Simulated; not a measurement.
# SnPtSe3: a trial structure relaxed, part 2 of 4

The task: take a trial cell of SnPtSe3 to zero force and stress.

DFT PBE, scalar-relativistic, plane waves, PAW. The steps go on from the part before.

### 4 Rough relaxation on the coarse mesh

The input, input.yaml:

```yaml
crystal:
  lattice:
    - [4.78190538, 0.0, 0.0]
    - [-2.39095269, 4.14125154, 0.0]
    - [0.0, 0.0, 4.38257158]
  atoms:
    - { symbol: Sn, position: [0.0, 0.0, 0.0] }
    - { symbol: Pt, position: [0.0, 0.0, 0.5] }
    - { symbol: Se, position: [0.24289277, 0.0, 0.0] }
    - { symbol: Se, position: [0.0, 0.24289277, 0.0] }
    - { symbol: Se, position: [0.75710723, 0.75710723, 0.0] }
basis:
  ecutwfc: 420
kpoints:
  mp_grid: { grid: [6, 6, 4] }
hamiltonian:
  xc: pbe
scf:
  occupations: { method: gaussian, width: 0.1 }
  lower_state_search: "off"
output:
  forces: true
  stress: true
  eigenvalues: true
relax:
  adjacent_minimum: "off"
  f_tol: 0.04
  max_steps: 70
  cell: { stress_tol: 0.4 }
```

The run is started by

```console
$ dft run input.yaml --threads 1 --pin off --max-ram 2560MiB --backend cpu --events-out ev --progress --plain --runs-dir out
```

Output:

```text
Warning: RAYON_NUM_THREADS=1 ignored (pool sized by the plan → 1); use --threads N
Engine: dft, x86_64-unknown-linux-gnu
Pseudopotentials: kind: paw
Pseudopotential: Sn, paw, valence charge 14, recommended cutoff 420 eV (normal), Sn.paw
Pseudopotential: Pt, paw, valence charge 18, recommended cutoff 420 eV (normal), Pt.paw
Pseudopotential: Se, paw, valence charge 16, recommended cutoff 420 eV (normal), Se.paw
Functional definition: PBE
  parameter kappa = 0.804
  parameter beta = 0.06672455060314922
  exchange = pbe_x(kappa = kappa, mu = beta*pi^2/3)
  correlation = pbe_c(beta = beta)
Crystal: 5 atoms, lattice volume = 86.788 Å³
Basis set: ecut = 420 eV, 1689 PW (Γ), exchange–correlation on 64×64×60 points (8 copies of the dense FFT grid, shifted against one another)
Bands: 48, of which v1, the nominal top of the filled ones, is band 40 counted from 1 (39 counted from 0)
Symmetry: 12 space group operations
Space group: P-62m (ITA 189), of the structure as read, at distance tolerance 4.4e-5 Å
k-points: 21 of 144 (time reversal used)
Non-local potential: Sn, projectors of the file, l = 0: 2, l = 1: 2, l = 2: 2, l = 3: 2
Non-local potential: Pt, projectors of the file, l = 0: 3, l = 1: 2, l = 2: 2, l = 3: 1
Non-local potential: Se, projectors of the file, l = 0: 2, l = 1: 2, l = 2: 3, l = 3: 1
PAW form: soft (Blöchl's): semilocal exchange-correlation on the pseudo side does not see the compensation charge
PAW one-centre angular grid: Sn, 590 points (default); XC on 64 Gauss nodes
PAW one-centre angular grid: Pt, 590 points (default); XC on 64 Gauss nodes
PAW one-centre angular grid: Se, 590 points (default); XC on 64 Gauss nodes
Initial density: superposition of atomic densities (neutral atoms: chi_scale 0, normalization atom), corrected by the library's trained network
Initial wavefunctions: pseudopotential atomic-orbital guess
Functional: x = pbe(κ = 0.804, μ = 0.2195149727645171), c = pbe(β = 0.06672455060314922)
SCF iter   1: F=—  HF=-39554.214755 eV  |F-HF|=—  |Δ(HF+E_count)|=         —  Δρ=3.47e0  dr2=1.38e4  ethr=1.77e-3  ⟨swp⟩=75.2  Hψ=31686  notcnv=0  defer=44
preconditioner: auto → LDOS  [metal: Δε(μ)=0.002 eV  Ē_g=12.785 eV  σ=0.100 eV  W_gap=0.01  n_scr=26 (ndim 8)  ℏωp=21.5 eV  f_vac=0.227  D(μ)=5.68/eV (n_scr^D=70)  β→1.0]
SCF iter   2: F=—  HF=-37267.102639 eV  |F-HF|=—  |Δ(HF+E_count)|=    2.29e3  Δρ=3.77e0  dr2=7.83e3  ethr=1.77e-3  ⟨swp⟩=43.6  Hψ=38182  notcnv=18  defer=160
SCF iter   3: F=—  HF=-34900.199606 eV  |F-HF|=—  |Δ(HF+E_count)|=    2.37e3  Δρ=1.05e0  dr2=6.44e2  ethr=1.77e-3  ⟨swp⟩=21.2  Hψ=15541  notcnv=0  defer=90
SCF iter   4: F=—  HF=-34649.331927 eV  |F-HF|=—  |Δ(HF+E_count)|=    2.51e2  Δρ=5.89e-1  dr2=1.91e2  ethr=1.77e-3  ⟨swp⟩=12.3  Hψ=6029  notcnv=0  defer=39
SCF iter   5: F=—  HF=-34600.928290 eV  |F-HF|=—  |Δ(HF+E_count)|=    4.84e1  Δρ=1.75e-1  dr2=1.89e1  ethr=1.77e-3  ⟨swp⟩=14.5  Hψ=5977  notcnv=0  defer=41
SCF iter   6: F=—  HF=-34597.845498 eV  |F-HF|=—  |Δ(HF+E_count)|=    3.08e0  Δρ=9.52e-2  dr2=6.47e0  ethr=1.77e-3  ⟨swp⟩=10.9  Hψ=3925  notcnv=0  defer=37
SCF iter   7: F=—  HF=-34595.648810 eV  |F-HF|=—  |Δ(HF+E_count)|=    2.20e0  Δρ=4.95e-2  dr2=1.48e0  ethr=1.77e-3  ⟨swp⟩=8.0  Hψ=3023  notcnv=0  defer=32
SCF iter   8: F=—  HF=-34595.244140 eV  |F-HF|=—  |Δ(HF+E_count)|=   4.05e-1  Δρ=1.96e-2  dr2=2.60e-1  ethr=1.77e-3  ⟨swp⟩=5.5  Hψ=2447  notcnv=0  defer=30
SCF iter   9: F=—  HF=-34595.175068 eV  |F-HF|=—  |Δ(HF+E_count)|=   6.91e-2  Δρ=3.12e-3  dr2=5.95e-3  ethr=3.25e-4  ⟨swp⟩=4.5  Hψ=2575  notcnv=0  defer=30
SCF iter  10: F=—  HF=-34595.174120 eV  |F-HF|=—  |Δ(HF+E_count)|=   9.48e-4  Δρ=1.03e-3  dr2=2.07e-3  ethr=7.43e-6  ⟨swp⟩=4.0  Hψ=2709  notcnv=0  defer=30
SCF iter  11: F=—  HF=-34595.174616 eV  |F-HF|=—  |Δ(HF+E_count)|=   4.96e-4  Δρ=3.58e-4  dr2=1.20e-4  ethr=2.58e-6  ⟨swp⟩=3.0  Hψ=1706  notcnv=0  defer=30
SCF iter  12: F=—  HF=-34595.174649 eV  |F-HF|=—  |Δ(HF+E_count)|=   3.35e-5  Δρ=1.04e-4  dr2=1.06e-5  ethr=1.50e-7  ⟨swp⟩=3.3  Hψ=2613  notcnv=0  defer=30
SCF iter  13: F=—  HF=-34595.174601 eV  |F-HF|=—  |Δ(HF+E_count)|=   4.83e-5  Δρ=2.63e-5  dr2=5.04e-7  ethr=1.32e-8  ⟨swp⟩=3.6  Hψ=2310  notcnv=0  defer=30
SCF iter  14: F=-34595.174601 eV  HF=-34595.174601 eV  |F-HF|=1.47e-8  |Δ(HF+E_count)|=   2.95e-7  Δρ=4.57e-6  dr2=1.29e-8  ethr=1.25e-10  ⟨swp⟩=35.5  Hψ=14123  notcnv=0
SCF 1 converged in 14 iterations: F = -34595.174601 eV  dr2 = 1.29e-8
relax step   1: F+E_penalty+E_count = -34595.17460094 eV  Δ(F+E_penalty+E_count) = +0.000e0 eV  max|allowed force component| = 5.428e2 eV/Å  Δτ_max = 0.0000 Å  P = +1207.666 GPa  Ω = 86.788 Å³  (14 SCF iters, dr2 threshold 1.00e-7 eV, accepted)
Crystal: 5 atoms, lattice volume = 89.943 Å³
Basis set: ecut = 420 eV, 1737 PW (Γ), exchange–correlation on 64×64×60 points (8 copies of the dense FFT grid, shifted against one another)
Initial density: handed on by an earlier stage of this run
Initial wavefunctions: those handed on with the density
iter 1 solved again at ethr=1.95e-3 eV; its pass at ethr=3.10e-3 eV (dr2=1.56e0 eV) is discarded
SCF iter   1: F=—  HF=-34810.546964 eV  |F-HF|=—  |Δ(HF+E_count)|=         —  Δρ=6.99e-2  dr2=1.56e0  ethr=1.95e-3  ⟨swp⟩=2.0  Hψ=8192  notcnv=0
preconditioner: auto → LDOS  [insulator: Δε(μ)=0.107 eV  Ē_g=11.874 eV  σ=0.100 eV  W_gap=0.53  n_scr=26 (ndim 8)  ℏωp=22.1 eV  f_vac=0.172  D(μ)=1.38/eV (n_scr^D=8)  ε∞_Penn≈4.5  β→1.0]
SCF iter   2: F=—  HF=-34810.398716 eV  |F-HF|=—  |Δ(HF+E_count)|=   1.48e-1  Δρ=2.79e-2  dr2=6.09e-1  ethr=1.95e-3  ⟨swp⟩=6.3  Hψ=2875  notcnv=0
SCF iter   3: F=—  HF=-34810.092590 eV  |F-HF|=—  |Δ(HF+E_count)|=   3.06e-1  Δρ=1.02e-2  dr2=1.32e-1  ethr=7.61e-4  ⟨swp⟩=4.5  Hψ=2548  notcnv=0  defer=61
SCF iter   4: F=—  HF=-34810.063113 eV  |F-HF|=—  |Δ(HF+E_count)|=   2.95e-2  Δρ=3.10e-3  dr2=8.39e-3  ethr=1.65e-4  ⟨swp⟩=3.0  Hψ=2046  notcnv=0  defer=61
SCF iter   5: F=—  HF=-34810.062091 eV  |F-HF|=—  |Δ(HF+E_count)|=   1.02e-3  Δρ=5.17e-4  dr2=1.37e-4  ethr=1.05e-5  ⟨swp⟩=3.3  Hψ=2177  notcnv=0  defer=61
SCF iter   6: F=—  HF=-34810.061997 eV  |F-HF|=—  |Δ(HF+E_count)|=   9.45e-5  Δρ=1.41e-4  dr2=1.20e-5  ethr=1.71e-7  ⟨swp⟩=4.0  Hψ=2264  notcnv=0  defer=61
SCF iter   7: F=-34810.061937 eV  HF=-34810.061937 eV  |F-HF|=3.15e-7  |Δ(HF+E_count)|=   5.94e-5  Δρ=2.63e-5  dr2=2.97e-7  ethr=6.25e-10  ⟨swp⟩=17.8  Hψ=8314  notcnv=0
SCF 2 converged in 7 iterations: F = -34810.061937 eV  dr2 = 2.97e-7
relax step   2: F+E_penalty+E_count = -34810.06193739 eV  Δ(F+E_penalty+E_count) = -2.149e2 eV  max|allowed force component| = 1.852e2 eV/Å  Δτ_max = 0.1949 Å  P = +502.713 GPa  Ω = 89.943 Å³  energy of the carried Pulay correction = -2.036e-1 eV  (7 SCF iters, dr2 threshold 5.00e-7 eV, accepted)
Crystal: 5 atoms, lattice volume = 100.894 Å³
Basis set: ecut = 420 eV, 1977 PW (Γ), exchange–correlation on 64×64×60 points (8 copies of the dense FFT grid, shifted against one another)
iter 1 solved again at ethr=2.69e-4 eV; its pass at ethr=3.10e-3 eV (dr2=2.16e-1 eV) is discarded
SCF iter   1: F=—  HF=-34866.595671 eV  |F-HF|=—  |Δ(HF+E_count)|=         —  Δρ=2.25e-2  dr2=2.12e-1  ethr=2.69e-4  ⟨swp⟩=2.3  Hψ=7458  notcnv=0
preconditioner: auto → LDOS  [metal: Δε(μ)=0.078 eV  Ē_g=11.377 eV  σ=0.100 eV  W_gap=0.41  n_scr=26 (ndim 8)  ℏωp=20.9 eV  f_vac=0.199  D(μ)=1.76/eV (n_scr^D=8)  β→1.0]
SCF iter   2: F=—  HF=-34866.538739 eV  |F-HF|=—  |Δ(HF+E_count)|=   5.69e-2  Δρ=7.63e-3  dr2=4.79e-2  ethr=2.65e-4  ⟨swp⟩=4.2  Hψ=2546  notcnv=0
SCF iter   3: F=—  HF=-34866.504077 eV  |F-HF|=—  |Δ(HF+E_count)|=   3.47e-2  Δρ=2.28e-3  dr2=4.49e-3  ethr=5.99e-5  ⟨swp⟩=3.0  Hψ=2345  notcnv=0  defer=63
SCF iter   4: F=—  HF=-34866.500945 eV  |F-HF|=—  |Δ(HF+E_count)|=   3.13e-3  Δρ=5.69e-4  dr2=1.71e-4  ethr=5.62e-6  ⟨swp⟩=2.9  Hψ=1881  notcnv=0  defer=63
SCF iter   5: F=—  HF=-34866.500820 eV  |F-HF|=—  |Δ(HF+E_count)|=   1.25e-4  Δρ=1.67e-4  dr2=2.39e-5  ethr=2.14e-7  ⟨swp⟩=3.0  Hψ=1941  notcnv=0  defer=63
SCF iter   6: F=—  HF=-34866.500735 eV  |F-HF|=—  |Δ(HF+E_count)|=   8.53e-5  Δρ=4.89e-5  dr2=1.86e-6  ethr=2.99e-8  ⟨swp⟩=2.8  Hψ=1878  notcnv=0  defer=63
SCF iter   7: F=-34866.500734 eV  HF=-34866.500734 eV  |F-HF|=6.93e-8  |Δ(HF+E_count)|=   3.82e-7  Δρ=9.54e-6  dr2=5.04e-8  ethr=6.25e-10  ⟨swp⟩=15.7  Hψ=6552  notcnv=0
SCF 3 converged in 7 iterations: F = -34866.500734 eV  dr2 = 5.04e-8
relax step   3: F+E_penalty+E_count = -34866.50073430 eV  Δ(F+E_penalty+E_count) = -5.644e1 eV  max|allowed force component| = 1.082e2 eV/Å  Δτ_max = 0.0591 Å  P = +291.807 GPa  Ω = 100.894 Å³  energy of the carried Pulay correction = -8.575e-1 eV  (7 SCF iters, dr2 threshold 5.00e-7 eV, accepted)
[... from here on, the SCF cycles and remarks between the steps are left out ...]
relax step   4: F+E_penalty+E_count = -34914.49817766 eV  Δ(F+E_penalty+E_count) = -4.800e1 eV  max|allowed force component| = 4.925e1 eV/Å  Δτ_max = 0.1354 Å  P = +139.467 GPa  Ω = 113.923 Å³  energy of the carried Pulay correction = -1.544e0 eV  (9 SCF iters, dr2 threshold 5.00e-7 eV, accepted)
relax step   5: F+E_penalty+E_count = -34935.31045284 eV  Δ(F+E_penalty+E_count) = -2.081e1 eV  max|allowed force component| = 2.378e1 eV/Å  Δτ_max = 0.1008 Å  P = +70.303 GPa  Ω = 127.259 Å³  energy of the carried Pulay correction = -2.161e0 eV  (8 SCF iters, dr2 threshold 5.00e-7 eV, accepted)
relax step   6: F+E_penalty+E_count = -34945.24774787 eV  Δ(F+E_penalty+E_count) = -9.937e0 eV  max|allowed force component| = 1.039e1 eV/Å  Δτ_max = 0.0987 Å  P = +30.012 GPa  Ω = 142.468 Å³  energy of the carried Pulay correction = -2.780e0 eV  (7 SCF iters, dr2 threshold 5.00e-7 eV, accepted)
relax step   7: F+E_penalty+E_count = -34948.63311286 eV  Δ(F+E_penalty+E_count) = -3.385e0 eV  max|allowed force component| = 4.558e0 eV/Å  Δτ_max = 0.0869 Å  P = +8.907 GPa  Ω = 156.279 Å³  energy of the carried Pulay correction = -3.278e0 eV  (6 SCF iters, dr2 threshold 5.00e-7 eV, accepted)
relax step   8: F+E_penalty+E_count = -34950.31555480 eV  Δ(F+E_penalty+E_count) = -1.682e0 eV  max|allowed force component| = 1.078e0 eV/Å  Δτ_max = 0.2000 Å  P = +1.107 GPa  Ω = 156.687 Å³  energy of the carried Pulay correction = -3.292e0 eV  (7 SCF iters, dr2 threshold 5.00e-7 eV, accepted)
relax step   9: F+E_penalty+E_count = -34950.54725953 eV  Δ(F+E_penalty+E_count) = -2.317e-1 eV  max|allowed force component| = 6.149e-1 eV/Å  Δτ_max = 0.0369 Å  P = +1.014 GPa  Ω = 154.745 Å³  energy of the carried Pulay correction = -3.225e0 eV  (6 SCF iters, dr2 threshold 5.00e-7 eV, accepted)
relax step  10: F+E_penalty+E_count = -34950.67256047 eV  Δ(F+E_penalty+E_count) = -1.253e-1 eV  max|allowed force component| = 2.159e-1 eV/Å  Δτ_max = 0.0514 Å  P = +0.896 GPa  Ω = 153.220 Å³  energy of the carried Pulay correction = -3.172e0 eV  (6 SCF iters, dr2 threshold 5.00e-7 eV, accepted)
relax step  11: F+E_penalty+E_count = -34950.60303646 eV  Δ(F+E_penalty+E_count) = +6.952e-2 eV  max|allowed force component| = 8.869e-2 eV/Å  Δτ_max = 0.0389 Å  P = -1.051 GPa  Ω = 155.430 Å³  energy of the carried Pulay correction = -3.249e0 eV  (6 SCF iters, dr2 threshold 5.00e-7 eV, accepted)
relax step  12: F+E_penalty+E_count = -34950.66678799 eV  Δ(F+E_penalty+E_count) = -6.375e-2 eV  max|allowed force component| = 1.076e-2 eV/Å  Δτ_max = 0.0069 Å  P = +0.102 GPa  Ω = 153.770 Å³  energy of the carried Pulay correction = -3.192e0 eV  (6 SCF iters, dr2 threshold 5.00e-7 eV, accepted)
relax step  13: F+E_penalty+E_count = -34951.25351150 eV  Δ(F+E_penalty+E_count) = -5.867e-1 eV  max|allowed force component| = 2.132e-2 eV/Å  Δτ_max = 0.0000 Å  P = +0.372 GPa  Ω = 153.770 Å³  stress off target by 1.25e0 GPa  SCF on the basis re-selected at this cell (its energy is not comparable with the rows above)  (9 SCF iters)
relax step  14: F+E_penalty+E_count = -34951.27016405 eV  Δ(F+E_penalty+E_count) = -1.665e-2 eV  max|allowed force component| = 1.292e-2 eV/Å  Δτ_max = 0.0146 Å  P = +0.312 GPa  Ω = 154.441 Å³  energy of the carried Pulay correction = -3.087e-5 eV  (5 SCF iters, dr2 threshold 5.00e-7 eV, accepted)
relax step  15: F+E_penalty+E_count = -34951.27319818 eV  Δ(F+E_penalty+E_count) = -3.034e-3 eV  max|allowed force component| = 6.702e-3 eV/Å  Δτ_max = 0.0039 Å  P = +0.131 GPa  Ω = 155.178 Å³  energy of the carried Pulay correction = -1.144e-4 eV  (5 SCF iters, dr2 threshold 5.00e-7 eV, accepted)
iter 1 solved again at ethr=9.43e-8 eV; its pass at ethr=3.10e-3 eV (dr2=7.54e-5 eV) is discarded
SCF iter   1: F=—  HF=-34951.265551 eV  |F-HF|=—  |Δ(HF+E_count)|=         —  Δρ=3.64e-4  dr2=5.38e-6  ethr=9.43e-8  ⟨swp⟩=3.9  Hψ=6492  notcnv=0
preconditioner: auto → LDOS  [insulator: Δε(μ)=0.115 eV  Ē_g=11.892 eV  σ=0.100 eV  W_gap=0.58  n_scr=26 (ndim 8)  ℏωp=19.3 eV  f_vac=0.204  D(μ)=2.70/eV (n_scr^D=20)  ε∞_Penn≈3.6  β→1.0]
SCF iter   2: F=—  HF=-34951.273322 eV  |F-HF|=—  |Δ(HF+E_count)|=   7.77e-3  Δρ=2.16e-5  dr2=1.14e-6  ethr=6.72e-9  ⟨swp⟩=3.0  Hψ=1444  notcnv=0
SCF iter   3: F=—  HF=-34951.273321 eV  |F-HF|=—  |Δ(HF+E_count)|=   2.34e-7  Δρ=1.89e-5  dr2=8.55e-7  ethr=1.43e-9  ⟨swp⟩=2.1  Hψ=1843  notcnv=0
SCF iter   4: F=—  HF=-34951.273321 eV  |F-HF|=—  |Δ(HF+E_count)|=   1.62e-7  Δρ=4.97e-6  dr2=3.74e-8  ethr=1.07e-9  ⟨swp⟩=2.0  Hψ=1812  notcnv=0
SCF iter   5: F=-34951.273322 eV  HF=-34951.273322 eV  |F-HF|=2.42e-8  |Δ(HF+E_count)|=   7.73e-7  Δρ=1.04e-6  dr2=2.22e-9  ethr=4.00e-12  ⟨swp⟩=4.2  Hψ=4301  notcnv=0
SCF 16 converged in 5 iterations: F = -34951.273322 eV  dr2 = 2.22e-9
relax step  16: F+E_penalty+E_count = -34951.27332197 eV  Δ(F+E_penalty+E_count) = -1.238e-4 eV  max|allowed force component| = 6.780e-3 eV/Å  Δτ_max = 0.0000 Å  P = +0.131 GPa  Ω = 155.178 Å³  stress off target by 1.78e-1 GPa  SCF on the basis re-selected at this cell (its energy is not comparable with the rows above)  (5 SCF iters)
basis re-selected at this cell: Δ(F+E_penalty+E_count) = -1.238e-4 eV, ΔP = -0.000 GPa vs the last step (what re-selecting the basis moved, of the pressure what is left beyond the Pulay correction that the steps carried, after the strain that the cell walked since its last selection, with what the two solves' SCF thresholds leave and, on support functions, any second-order correction that the steps lacked; it is no measure of the basis error at this ecutwfc). This SCF's stress stands 1.78e-1 GPa from its target on what of the cell is left free (relax.cell.stress_tol is 4.00e-1 GPa) and its largest allowed force component is 6.78e-3 eV/Å (relax.f_tol is 4.00e-2 eV/Å): within both
SCF converged after 5 iterations
Free energy (F): -34951.273322 eV
Harris-Foulkes:  -34951.273322 eV  (|F-HF|=2.42e-8)
Internal energy: -34951.259840 eV  (E = F + TS)
E sigma→0 (E₀):  -34951.266581 eV
Entropy (-TS):   -0.013482 eV (-2.696 meV/atom)
Fermi energy:    6.387663 eV
--- Per-component energies (eV) ---
  E_band       = -1785.849060
  E_kinetic    = 1176.850712
  E_local      = -12598.345942  (includes V_loc(G=0)·N_el)
  E_nonlocal   = -1612.250016
  E_hartree    = 5964.823071
  E_xc         = -950.921449
  E_vxc        = -685.143949  (∫ρ·V_xc dr)
  E_paw        = -19329.923204  (= ΣΔE_a)
  E_vpaw       = 3.392495  (= ΣTr[D̂ρ^β])
  E_aug_tail   = -0.001569  (compensation charges beyond the density's cutoff)
  E_ewald      = -7601.491442
  E_smearing   = -0.013482  (= −TS)
  E_closure    = -0.000000  (closes the sum)
  Σ components = -34951.273322   (vs F -34951.273322, Δ=0.00e0)
--- Forces (eV/Å), atoms counted from 1 ---
  atom   1  Sn     0.00000000    -0.00000000     0.00000000
  atom   2  Pt     0.00000000     0.00000000     0.00000000
  atom   3  Se    -0.00677959    -0.00000000    -0.00000000
  atom   4  Se     0.00338980    -0.00587130     0.00000000
  atom   5  Se     0.00338980     0.00587130     0.00000000
  max |Σ_I F_I| component: 5.38e-17 eV/Å
--- Stress (GPa, compression-positive) ---
        0.108095      -0.000000       0.000000
        0.000000       0.108095      -0.000000
        0.000000      -0.000000       0.177505
  P = ⅓ Tr σ = 0.1312 GPa (1.312 kbar)
--- Band table (eV; the first three rows and the last of 21) ---
  k-point 0: bands = ["-90.0681", "-44.7954", "-44.1888", "-44.1888", "-41.7342", "-41.7314", "-41.7314", "-41.7265", "-41.7265", "-41.7199", "-41.5893", "-41.5862", "-41.5862", "-41.5477", "-41.5477", "-41.5465", "-41.5171", "-41.5129", "-41.5129", "-15.2549", "-15.2454", "-15.2454", "-15.1226", "-15.1226", "-7.9206", "-5.4975", "-5.4975", "-1.0780", "1.1626", "1.1682", "1.1682", "3.2045", "4.6826", "4.6826", "5.2214", "5.5744", "5.5744", "5.9171", "5.9171", "6.5800", "7.5856", "8.0229", "8.0229", "8.9411", "11.5854", "11.5854", "13.4059", "13.5317"]
  k-point 1: bands = ["-90.0681", "-44.7969", "-44.1888", "-44.1888", "-41.7342", "-41.7314", "-41.7314", "-41.7265", "-41.7265", "-41.7199", "-41.5893", "-41.5862", "-41.5862", "-41.5477", "-41.5477", "-41.5465", "-41.5171", "-41.5129", "-41.5129", "-15.2453", "-15.2453", "-15.2242", "-15.1197", "-15.1197", "-7.8936", "-5.4916", "-5.4916", "-0.7212", "1.1082", "1.1082", "1.1768", "2.4488", "4.3367", "4.8264", "4.8264", "5.2610", "5.2610", "6.1134", "6.1134", "6.4309", "7.4287", "8.0536", "8.0536", "10.9401", "10.9401", "11.0517", "12.6859", "13.1214"]
  k-point 2: bands = ["-90.0681", "-44.7984", "-44.1888", "-44.1888", "-41.7342", "-41.7314", "-41.7314", "-41.7265", "-41.7265", "-41.7199", "-41.5893", "-41.5862", "-41.5862", "-41.5477", "-41.5477", "-41.5465", "-41.5171", "-41.5129", "-41.5129", "-15.2453", "-15.2453", "-15.1932", "-15.1168", "-15.1168", "-7.8660", "-5.4856", "-5.4856", "-0.0628", "1.0508", "1.0508", "1.1912", "1.3914", "3.6059", "4.9569", "4.9569", "5.0859", "5.0859", "6.1912", "6.1912", "6.6545", "7.4348", "8.0921", "8.0921", "10.3805", "10.3805", "12.1807", "13.1096", "13.1096"]
  k-point 20: bands = ["-90.0681", "-44.7984", "-44.1888", "-44.1888", "-41.7328", "-41.7328", "-41.7291", "-41.7287", "-41.7232", "-41.7232", "-41.5877", "-41.5877", "-41.5861", "-41.5477", "-41.5471", "-41.5471", "-41.5150", "-41.5150", "-41.5129", "-15.2436", "-15.2436", "-15.1907", "-15.1170", "-15.1170", "-6.7970", "-6.7970", "-5.9658", "-0.9882", "1.7770", "2.3978", "2.3978", "4.0545", "4.0545", "4.3358", "4.3358", "4.7492", "5.6504", "5.6504", "5.7154", "5.7154", "6.4694", "6.7029", "6.7521", "10.2248", "10.2248", "11.7793", "11.7793", "13.9977"]
--- Relaxed structure (14 steps of the walk, 14 accepted, 2 SCFs on fresh bases) ---
  F+E_penalty+E_count = -34951.27332197 eV   max|allowed force component| = 6.780e-3 eV/Å   (the final SCF, on the basis selected at the relaxed cell)
  cell:  # Å, volume = 155.1779 Å³
    - [5.934010177323393, -4.2636442373805373e-17, 8.32073562759182e-33]
    - [-2.9670050886616965, 5.13900355987746, -5.573249575491714e-34]
    - [7.625876419054924e-33, 3.813000267048531e-33, 5.088650953659592]
  atoms:
    - { symbol: Sn, position: [4.8749772612822584e-18, 1.6964992374658738e-18, -1.1869459682199748e-66] }
    - { symbol: Pt, position: [4.874977261282267e-18, 1.6964992374658703e-18, 0.5] }
    - { symbol: Se, position: [0.44732092727649375, -2.6713643012991066e-18, 0.0] }
    - { symbol: Se, position: [8.113561906223796e-68, 0.44732092727649375, 5.345529420184391e-50] }
    - { symbol: Se, position: [0.5526790727235062, 0.5526790727235061, 0.0] }
```

Wall time 3.2 min (1 thread of Intel Xeon Platinum 8259CL at 2.50GHz (Skylake/Cascade Lake), shared host); peak memory 0.53 GiB.

Relaxation path:

| step | energy from step 1 (eV/cell) | largest force component (eV/Å) | pressure (GPa) | volume (Å³) |
| --- | --- | --- | --- | --- |
| 1 | 0.0000 | 542.7615 | 1207.67 | 86.79 |
| 2 | -214.8873 | 185.2303 | 502.71 | 89.94 |
| 3 | -271.3261 | 108.2128 | 291.81 | 100.89 |
| 4 | -319.3236 | 49.2480 | 139.47 | 113.92 |
| 5 | -340.1359 | 23.7817 | 70.30 | 127.26 |
| 6 | -350.0731 | 10.3905 | 30.01 | 142.47 |
| 7 | -353.4585 | 4.5583 | 8.91 | 156.28 |
| 8 | -355.1410 | 1.0783 | 1.11 | 156.69 |
| 9 | -355.3727 | 0.6149 | 1.01 | 154.74 |
| 10 | -355.4980 | 0.2159 | 0.90 | 153.22 |
| 11 | -355.4284 | 0.0887 | -1.05 | 155.43 |
| 12 | -355.4922 | 0.0108 | 0.10 | 153.77 |
| 13 | -356.0789 | 0.0213 | 0.37 | 153.77 |
| 14 | -356.0956 | 0.0129 | 0.31 | 154.44 |
| 15 | -356.0986 | 0.0067 | 0.13 | 155.18 |
| 16 | -356.0987 | 0.0068 | 0.13 | 155.18 |

Step 1 is the start. Steps 13, 16 each repeat the geometry before them on a plane-wave basis chosen anew, so the energy can jump there without any move. The walk judges its steps with a correction for the finite basis (Pulay term) that this column leaves out, so accepted steps can climb here and lower ones be refused.

|  | before | after | change |
| --- | --- | --- | --- |
| a (Å) | 4.782 | 5.934 | +24.1 % |
| b (Å) | 4.782 | 5.934 | +24.1 % |
| c (Å) | 4.383 | 5.089 | +16.1 % |
| volume (Å³/atom) | 17.36 | 31.04 | +78.8 % |
| shortest distance (Å) | 1.161 | 2.544 | +119.1 % |
| space group (0.01 Å) | P-62m | P-62m | same |


Forces and stress were held to the start's 12 operations: a distortion of lower symmetry was not tested.

(Part 2 of 4 ends here.)
